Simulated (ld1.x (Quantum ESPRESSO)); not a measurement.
**A PAW potential for phosphorus, from input to tests**

Aim: build the potential from the settings below, then test how well it stands in for the atom: other configurations, scattering, ghost states and the plane-wave cutoff that it needs.

Program: ld1.x (Quantum ESPRESSO) 7.5. Reference atom: PBE, scalar-relativistic, spherical and spin-unpolarised. All values are calculated.

### 1 Starting point

Typed settings, in words:

```json
{
  "element": "phosphorus (P, Z = 15)",
  "type": "PAW",
  "frozen core": "[He]",
  "valence charge": "13",
  "reference configuration": "2s2 2p6 3s2 3p2.5 (charge +0.5)",
  "partial waves": "2s (bound): rcut 0.70, rcutus 0.80 bohr; 3s (bound): rcut 0.70, rcutus 0.80 bohr; 2p (bound): rcut 0.70, rcutus 0.80 bohr; 3p (bound): rcut 0.70, rcutus 0.80 bohr",
  "local potential": "all-electron potential smoothed inside 0.60 bohr (lloc = -1)",
  "core correction": "a·sin(br)/r model core inside 0.40 bohr",
  "augmentation charge": "PSQ, inside the norm-conserving radii"
}
```

An earlier all-electron run gives the scale for the radii.

All-electron outer shells of the reference configuration (PBE, scalar-relativistic, ld1.x):

```
shell  level (eV)  outermost node (bohr)  outermost maximum (bohr)
   1s    -2089.26                      –                      0.07
   2s     -179.00                   0.14                      0.42
   2p     -129.51                      –                      0.36
   3s      -18.43                   0.65                      1.56
   3p       -9.67                   0.64                      1.79
   3d       -0.88                      –                      4.62
```

### 2 Generation

Contents of P.in:

```
 &input
   title='P', zed=15., rel=1, dft='PBE', iswitch=3,
   config='[Ne] 3s2 3p2.5',
   nld=2, rlderiv=0.90, eminld=-15.0, emaxld=5.0, deld=0.04
 /
 &inputp
   pseudotype=3, lpaw=.true., tm=.true., lloc=-1, rcloc=0.60,
   nlcc=.true., rcore=0.40,
   which_augfun='PSQ', rmatch_augfun_nc=.true.,
   file_pseudopw='P.UPF', file_wfcaegen='ae.wfc', file_wfcncgen='nc.wfc', file_beta='beta', file_chi='chi', file_wfcusgen='us.wfc'
 /
4
2S  1  0   2.00   0.00  0.70  0.80  0.0
3S  2  0   2.00   0.00  0.70  0.80  0.0
2P  2  1   6.00   0.00  0.70  0.80  0.0
3P  3  1   2.50   0.00  0.70  0.80  0.0
 &test
   configts(1)='2s2 2p6 3s2 3p2.5'
 /
```

Run with:

```
ld1.x < P.in > P.out
```

What the program wrote to P.out (without the banner and most projector matrices):

```text
     Program LD1 v.7.5
     --------------------------- All-electron run ----------------------------

     P
     scalar relativistic calculation

     atomic number is 15.00
     dft =PBE   lsd =0 sic =0 latt =0  beta=0.20 tr2=1.0E-14
     Exchange-correlation= PBE
                           (   1   4   3   4   0   0   0)
     mesh =1147 r(mesh) = 101.18493 a.u. xmin = -7.00 dx = 0.01250
     1 Ry =  13.60569312 eV, c = 137.03599908

     n l     nl                  e(Ry)          e(Ha)          e(eV)
     1 0     1S 1( 2.00)      -153.5575       -76.7788     -2089.2566
     2 0     2S 1( 2.00)       -13.1560        -6.5780      -178.9968
     2 1     2P 1( 6.00)        -9.5186        -4.7593      -129.5069
     3 0     3S 1( 2.00)        -1.3545        -0.6773       -18.4292
     3 1     3P 1( 2.50)        -0.7104        -0.3552        -9.6650

     final scf error:  7.6E-15 reached in  25 iterations

     Etot =    -683.528192 Ry,    -341.764096 Ha,   -9299.874818 eV

     Ekin =     685.688873 Ry,     342.844437 Ha,    9329.272385 eV
     Encl =   -1625.315002 Ry,    -812.657501 Ha,  -22113.537150 eV
     Eh   =     301.823912 Ry,     150.911956 Ha,    4106.523530 eV
     Exc  =     -45.725975 Ry,     -22.862988 Ha,    -622.133584 eV

     normalization and overlap integrals

     s(1S/1S) =  1.000000  <r> =   0.1036  <r2> =    0.0144  r(max) =   0.0675
     s(2S/2S) =  1.000000  <r> =   0.5196  <r2> =    0.3220  r(max) =   0.4187
     s(2P/2P) =  1.000000  <r> =   0.4852  <r2> =    0.2955  r(max) =   0.3559
     s(3S/3S) =  1.000000  <r> =   1.8589  <r2> =    4.0042  r(max) =   1.5557
     s(3P/3P) =  1.000000  <r> =   2.2422  <r2> =    5.9687  r(max) =   1.7851

     ------------------------ End of All-electron run ------------------------

     --------------------- Generating PAW atomic setup --------------------

      Generating local potential from pseudized AE potential:
      Matching radius rcloc =   0.6000

      Local pseudo, rcloc= 0.602 Estimated cut-off energy=    65.36 Ry

      Computing core charge for nlcc:

       r > 0.40 : true rho core
       r < 0.40 : rho core = a sin(br)/r    a=   0.35  b=   7.06

      Integrated core pseudo-charge :   0.02
      Wfc-us  2S rcutus= 0.792  Estimated cut-off energy=    82.27 Ry
      Wfc-us  3S rcutus= 0.792  Estimated cut-off energy=   165.82 Ry
      Wfc-us  2P rcutus= 0.792  Estimated cut-off energy=   130.48 Ry
      Wfc-us  3P rcutus= 0.792  Estimated cut-off energy=   246.55 Ry

     Required augmentation: PSQ   radius:    0.800000

     Q pseudized with Bessel functions
     Expected ecutrho=     615.8587 due to l1=  1   l2=  1

     Estimated PAW energy = -269.017860 Ryd

     The PAW screened D coefficients
     7.95830     3.82287     0.00000     0.00000
     3.82287     1.35176     0.00000     0.00000
     0.00000     0.00000    -7.12237    -1.09329
     0.00000     0.00000    -1.09329    -0.84247

     The PAW descreened D coefficients (US)
     3.86648    -0.33648     0.00000     0.00000
    -0.33648    -0.67246     0.00000     0.00000
     0.00000     0.00000    10.52321     0.19734
     0.00000     0.00000     0.19734    -1.70870

     ------------------- End of pseudopotential generation -------------------

     [... the all-electron block is printed once more ...]


     Computing logarithmic derivative in   0.90323
     Computing logarithmic derivative in   0.90323
     Computing the partial wave expansion
     R is outside the sphere for l=    0 j= 0.00
     R is outside the sphere for l=    0 j= 0.00
     R is outside the sphere for l=    1 j= 0.00
     R is outside the sphere for l=    1 j= 0.00

     ---------------------- Testing the pseudopotential ----------------------

     P
     scalar relativistic calculation

     atomic number is 15.00   valence charge is 13.00
     dft = SLA  PW   PBX  PBC   lsd =0 sic =0 latt =0  beta=0.20 tr2=1.0E-14
     mesh =1147 r(mesh) = 101.18493 xmin = -7.00 dx = 0.01250

     n l     nl             e AE (Ry)        e PS (Ry)    De AE-PS (Ry)
     1 0     2S   1( 2.00)      -13.15603      -13.15566       -0.00037
     2 1     2P   1( 6.00)       -9.51858       -9.51820       -0.00038
     2 0     3S   1( 2.00)       -1.35452       -1.35447       -0.00005
     3 1     3P   1( 2.50)       -0.71036       -0.71032       -0.00004

     eps = 7.4E-15  iter =  7

     Etot =    -683.528192 Ry,    -341.764096 Ha,   -9299.874818 eV
     Etotps =  -269.017754 Ry,    -134.508877 Ha,   -3660.173010 eV

     Ekin =     257.653368 Ry,     128.826684 Ha,    3505.552658 eV
     Encl =    -651.187190 Ry,    -325.593595 Ha,   -8859.853067 eV
     Ehrt =     170.242725 Ry,      85.121363 Ha,    2316.270275 eV
     Ecxc =     -45.726658 Ry,     -22.863329 Ha,    -622.142876 eV
     (Ecc =      -0.021455 Ry,      -0.010727 Ha,      -0.291906 eV)

     ---------------------- End of pseudopotential test ----------------------
```

Wall time 1.4 s (1 thread of Neoverse-V1, shared host). This counts the later configuration tests of the new file too.

Partial waves on a coarse radial grid (AE all-electron, PS pseudo):

```csv
r (bohr),2s AE,2s PS
0.040,-0.6440,0.2414
0.080,-0.5741,0.4755
0.120,-0.2240,0.6955
0.160,0.1948,0.8952
0.200,0.5836,1.0693
0.240,0.9025,1.2140
0.280,1.1411,1.3266
0.320,1.3031,1.4060
0.360,1.3989,1.4527
0.400,1.4404,1.4683
0.440,1.4399,1.4557
0.480,1.4076,1.4189
0.520,1.3525,1.3622
0.560,1.2821,1.2906
0.600,1.2021,1.2088
0.640,1.1169,1.1214
0.680,1.0299,1.0323
0.720,0.9437,0.9445
0.760,0.8600,0.8600
0.800,0.7800,0.7800
0.840,0.7046,0.7046
0.880,0.6342,0.6342
0.920,0.5690,0.5690
0.960,0.5092,0.5092
1.000,0.4545,0.4545
1.040,0.4048,0.4048
```

### 3 Configuration tests

Contents of P.test.in:

```
 &input
   title='P', zed=15., rel=1, dft='PBE', iswitch=2,
   config='[Ne] 3s2 3p2.5'
 /
 &test
   file_pseudo='P.UPF', nconf=8,
   configts(1)='2s2 2p6 3s2 3p2.5',
   configts(2)='2s2 2p6 3s2 3p3',
   configts(3)='2s2 2p6 3s2 3p2',
   configts(4)='2s2 2p6 3s2 3p1',
   configts(5)='2s2 2p6 3s0 3p5',
   configts(6)='2s2 2p6 3s2 3p0',
   configts(7)='2s2 2p6 3s1 3p4',
   configts(8)='2s2 2p6 3s2 3p3.3'
 /
```

Run with:

```
ld1.x < P.test.in > P.test.out
```

P.test.out, the pseudopotential blocks:

```text
     ---------------------- Testing the pseudopotential ----------------------

     P
     scalar relativistic calculation

     atomic number is 15.00   valence charge is 13.00
     dft =SLA  PW   PBX  PBC   lsd =0 sic =0 latt =0  beta=0.20 tr2=1.0E-14
     mesh =1147 r(mesh) = 101.18493 xmin = -7.00 dx = 0.01250

     n l     nl             e AE (Ry)        e PS (Ry)    De AE-PS (Ry)
     1 0     2S   1( 2.00)      -13.15603      -13.15566       -0.00037
     2 1     2P   1( 6.00)       -9.51858       -9.51820       -0.00038
     2 0     3S   1( 2.00)       -1.35452       -1.35447       -0.00005
     3 1     3P   1( 2.50)       -0.71036       -0.71032       -0.00004

     eps = 7.4E-15  iter =  7

     Etot =    -683.528192 Ry,    -341.764096 Ha,   -9299.874819 eV
     Etotps =  -269.017754 Ry,    -134.508877 Ha,   -3660.173009 eV

     Ekin =     257.653368 Ry,     128.826684 Ha,    3505.552658 eV
     Encl =    -651.187190 Ry,    -325.593595 Ha,   -8859.853067 eV
     Ehrt =     170.242725 Ry,      85.121363 Ha,    2316.270275 eV
     Ecxc =     -45.726658 Ry,     -22.863329 Ha,    -622.142876 eV
     (Ecc =      -0.021455 Ry,      -0.010727 Ha,      -0.291906 eV)

     ---------------------- End of pseudopotential test ----------------------

     ---------------------- Testing the pseudopotential ----------------------

     P
     [...]
     n l     nl             e AE (Ry)        e PS (Ry)    De AE-PS (Ry)
     1 0     2S   1( 2.00)      -12.78814      -12.78779       -0.00035
     2 1     2P   1( 6.00)       -9.15012       -9.14975       -0.00037
     2 0     3S   1( 2.00)       -1.02672       -1.02669       -0.00003
     3 1     3P   1( 3.00)       -0.40475       -0.40472       -0.00003

     eps = 3.9E-15  iter =  9

     Etot =    -683.805637 Ry,    -341.902819 Ha,   -9303.649656 eV
     Etotps =  -269.295200 Ry,    -134.647600 Ha,   -3663.947855 eV
     dEtot_ae =      -0.277445 Ry
     dEtot_ps =      -0.277446 Ry,   Delta E=       0.000001 Ry

     [...]
     ---------------------- End of pseudopotential test ----------------------

     ---------------------- Testing the pseudopotential ----------------------

     P
     [...]
     n l     nl             e AE (Ry)        e PS (Ry)    De AE-PS (Ry)
     1 0     2S   1( 2.00)      -13.56972      -13.56935       -0.00036
     2 1     2P   1( 6.00)       -9.93320       -9.93283       -0.00037
     2 0     3S   1( 2.00)       -1.71157       -1.71151       -0.00006
     3 1     3P   1( 2.00)       -1.04479       -1.04473       -0.00006

     eps = 3.6E-15  iter =  6

     Etot =    -683.090526 Ry,    -341.545263 Ha,   -9293.920070 eV
     Etotps =  -268.580087 Ry,    -134.290044 Ha,   -3654.218244 eV
     dEtot_ae =       0.437666 Ry
     dEtot_ps =       0.437667 Ry,   Delta E=      -0.000001 Ry

     [...]
     ---------------------- End of pseudopotential test ----------------------

     ---------------------- Testing the pseudopotential ----------------------

     P
     [...]
     n l     nl             e AE (Ry)        e PS (Ry)    De AE-PS (Ry)
     1 0     2S   1( 2.00)      -14.51792      -14.51764       -0.00028
     2 1     2P   1( 6.00)      -10.88440      -10.88416       -0.00024
     2 0     3S   1( 2.00)       -2.49572       -2.49565       -0.00008
     3 1     3P   1( 1.00)       -1.78418       -1.78411       -0.00007

     eps = 7.0E-15  iter = 18

     Etot =    -681.683247 Ry,    -340.841624 Ha,   -9274.773072 eV
     Etotps =  -267.172805 Ry,    -133.586402 Ha,   -3635.071189 eV
     dEtot_ae =       1.844944 Ry
     dEtot_ps =       1.844950 Ry,   Delta E=      -0.000005 Ry

     [...]
     ---------------------- End of pseudopotential test ----------------------

     ---------------------- Testing the pseudopotential ----------------------

     P
     [...]
     n l     nl             e AE (Ry)        e PS (Ry)    De AE-PS (Ry)
     1 0     2S   1( 2.00)      -13.00747      -13.00699       -0.00048
     2 1     2P   1( 6.00)       -9.36763       -9.36703       -0.00060
     2 0     3S   1( 0.00)       -1.12597       -1.12593       -0.00004
     3 1     3P   1( 5.00)       -0.48451       -0.48448       -0.00003

     eps = 4.8E-15  iter =  9

     Etot =    -682.541430 Ry,    -341.270715 Ha,   -9286.449244 eV
     Etotps =  -268.030979 Ry,    -134.015489 Ha,   -3646.747247 eV
     dEtot_ae =       0.986762 Ry
     dEtot_ps =       0.986775 Ry,   Delta E=      -0.000014 Ry

     [...]
     ---------------------- End of pseudopotential test ----------------------

     ---------------------- Testing the pseudopotential ----------------------

     P
     [...]
     n l     nl             e AE (Ry)        e PS (Ry)    De AE-PS (Ry)
     1 0     2S   1( 2.00)      -15.61064      -15.61065        0.00001
     2 1     2P   1( 6.00)      -11.98189      -11.98204        0.00015
     2 0     3S   1( 2.00)       -3.35247       -3.35241       -0.00006
     3 1     3P   1( 0.00)       -2.59815       -2.59810       -0.00005

     eps = 3.1E-16  iter = 15

     Etot =    -679.497469 Ry,    -339.748735 Ha,   -9245.034047 eV
     Etotps =  -264.986979 Ry,    -132.493490 Ha,   -3605.331524 eV
     dEtot_ae =       4.030722 Ry
     dEtot_ps =       4.030775 Ry,   Delta E=      -0.000052 Ry

     [...]
     ---------------------- End of pseudopotential test ----------------------

     ---------------------- Testing the pseudopotential ----------------------

     P
     [...]
     n l     nl             e AE (Ry)        e PS (Ry)    De AE-PS (Ry)
     1 0     2S   1( 2.00)      -12.90101      -12.90062       -0.00039
     2 1     2P   1( 6.00)       -9.26213       -9.26168       -0.00045
     2 0     3S   1( 1.00)       -1.07856       -1.07852       -0.00004
     3 1     3P   1( 4.00)       -0.44625       -0.44622       -0.00003

     eps = 3.3E-15  iter =  9

     Etot =    -683.178392 Ry,    -341.589196 Ha,   -9295.115554 eV
     Etotps =  -268.667945 Ry,    -134.333972 Ha,   -3655.413607 eV
     dEtot_ae =       0.349799 Ry
     dEtot_ps =       0.349810 Ry,   Delta E=      -0.000010 Ry

     [...]
     ---------------------- End of pseudopotential test ----------------------

     ---------------------- Testing the pseudopotential ----------------------

     P
     [...]
     n l     nl             e AE (Ry)        e PS (Ry)    De AE-PS (Ry)
     1 0     2S   1( 2.00)      -12.59243      -12.59209       -0.00034
     2 1     2P   1( 6.00)       -8.95421       -8.95384       -0.00036
     2 0     3S   1( 2.00)       -0.84720       -0.84717       -0.00003
     3 1     3P   1( 3.30)       -0.23793       -0.23791       -0.00002

     eps = 6.7E-15  iter = 10

     Etot =    -683.901688 Ry,    -341.950844 Ha,   -9304.956491 eV
     Etotps =  -269.391250 Ry,    -134.695625 Ha,   -3665.254674 eV
     dEtot_ae =      -0.373496 Ry
     dEtot_ps =      -0.373495 Ry,   Delta E=      -0.000001 Ry

     [...]
     ---------------------- End of pseudopotential test ----------------------
```

Energies count from the reference configuration 2s2 2p6 3s2 3p2.5; the error is all-electron less pseudo.

| valence configuration | charge | ΔE all-electron (eV) | error AE − PS (meV) |
| --- | --- | --- | --- |
| 2s2 2p6 3s2 3p3 | 0 | -3.775 | 0.0 |
| 2s2 2p6 3s2 3p2 | +1 | 5.955 | 0.0 |
| 2s2 2p6 3s2 3p1 | +2 | 25.102 | -0.1 |
| 2s2 2p6 3s0 3p5 | 0 | 13.426 | -0.2 |
| 2s2 2p6 3s2 3p0 | +3 | 54.841 | -0.7 |
| 2s2 2p6 3s1 3p4 | 0 | 4.759 | -0.1 |
| 2s2 2p6 3s2 3p3.3 | -0.3 | -5.082 | 0.0 |

### 4 Scattering by logarithmic derivatives

Taken from the files of the generation run. The phase is arctan(r·u′/u) with u = r·R, unwrapped, with energies in Ry. A pole is an energy at which the radial function vanishes at the test radius. The pseudo phase is shifted by a multiple of π to meet the all-electron one at the reference energy. Levels narrower than the energy grid can be missing from the poles. The last column is the largest difference on the grid between −1 and +1 Ry.

| channel | radius (bohr) | reference (Ry) | poles AE | poles PS | window around the reference with phases within 0.05 rad (Ry) | largest difference near zero (rad) |
| --- | --- | --- | --- | --- | --- | --- |
| s | 0.90 | -1.35 | -10.64 | -10.64 | the whole range | 0.000 |
| p | 0.90 | -0.71 | -7.49 | -7.49 | the whole range | 0.000 |

Phases (rad) along the scan:

```csv
E (Ry),p AE,p PS,s AE,s PS
-15.00,1.122,1.121,0.099,0.099
-14.04,1.059,1.058,-0.736,-0.736
-13.08,0.955,0.954,-1.207,-1.207
-12.12,0.752,0.751,-1.417,-1.417
-11.16,0.254,0.253,-1.529,-1.529
-10.20,-0.687,-0.687,-1.600,-1.599
-9.24,-1.246,-1.246,-1.650,-1.649
-8.28,-1.472,-1.472,-1.688,-1.688
-7.32,-1.587,-1.587,-1.720,-1.720
-6.36,-1.659,-1.660,-1.748,-1.748
-5.40,-1.712,-1.712,-1.774,-1.774
-4.44,-1.753,-1.753,-1.798,-1.798
-3.48,-1.789,-1.789,-1.823,-1.823
-2.52,-1.823,-1.823,-1.847,-1.847
-1.56,-1.855,-1.855,-1.874,-1.874
-0.60,-1.889,-1.889,-1.902,-1.902
0.36,-1.925,-1.925,-1.933,-1.933
1.32,-1.966,-1.966,-1.968,-1.968
2.28,-2.011,-2.012,-2.008,-2.008
3.24,-2.065,-2.066,-2.055,-2.055
4.20,-2.130,-2.133,-2.111,-2.111
```

### 5 Cutoff and ghost test in a Bessel basis

A separate test, outside the generator: the pseudo-atom's Hamiltonian at the reference potential is diagonalised in spherical Bessel functions j_l(qr) that vanish at 20 bohr, with q² up to the cutoff.

All-electron valence levels (Ry): 2s -13.1560, 3s -1.3545, 2p -9.5186, 3p -0.7104. The lowest levels of each channel (Ry) by cutoff; the last column sums, over occupied levels, occupation times the distance from the level at 400 Ry. A positive value at high cutoff is not a bound level.

```csv
cutoff (Ry),s #1,s #2,p #1,p #2,d #1,f #1,Σ f·Δε (mRy)
8,-8.3955,-0.7125,-2.1237,-0.1732,-0.0551,0.0371,56518.7
15,-10.7339,-0.9690,-4.3272,-0.2975,-0.0588,0.0371,37797.4
25,-12.2413,-1.1573,-6.6785,-0.4260,-0.0611,0.0371,19976.5
40,-12.9542,-1.2706,-8.4104,-0.5289,-0.0624,0.0371,7675.6
55,-13.1060,-1.3098,-9.1052,-0.5819,-0.0630,0.0371,2992.6
90,-13.1546,-1.3431,-9.4744,-0.6347,-0.0633,0.0371,481.4
120,-13.1555,-1.3521,-9.5146,-0.6657,-0.0634,0.0371,143.0
180,-13.1561,-1.3545,-9.5175,-0.7057,-0.0634,0.0371,19.4
200,-13.1562,-1.3545,-9.5181,-0.7092,-0.0634,0.0371,7.1
260,-13.1562,-1.3546,-9.5186,-0.7099,-0.0634,0.0371,2.0
400,-13.1562,-1.3546,-9.5187,-0.7104,-0.0634,0.0371,0.0
```

The sum stays within 10 mRy from 200 Ry and within 1 mRy only somewhere over 300 Ry. The sum leaves out empty levels, which can need more. Ghost test: no level below the all-electron spectrum of its channel (s, p, d, f tested).

### 6 What came out

```
                                                quantity                          value
               cutoffs for 10 and 1 mRy, occupied levels         200 Ry and over 300 Ry
                                            bound ghosts                     none found
                            largest test error (AE − PS)  -0.7 meV, for 2s2 2p6 3s2 3p0
largest phase difference near zero energy, channels read                      0.000 rad
         lowest eigenvalue of the overlap (Bessel basis)                      0.110 (s)
               density cutoff estimated by the generator                         616 Ry
```

**Reading.** The worst unpolarised test, 2s2 2p6 3s2 3p0, is off by 0.7 meV on 54.8 eV; by total energies transferability rates as very good. The potential is very hard: the looser tolerance needs 200 Ry. The tighter tolerance needs over 300 Ry, and converged work needs a cutoff nearer that. The Bessel-basis test finds no level below the valence levels. Near zero energy the phases of the channels with partial waves agree within 0.001 rad. These are tests on the free atom; a crystal test is still owed.
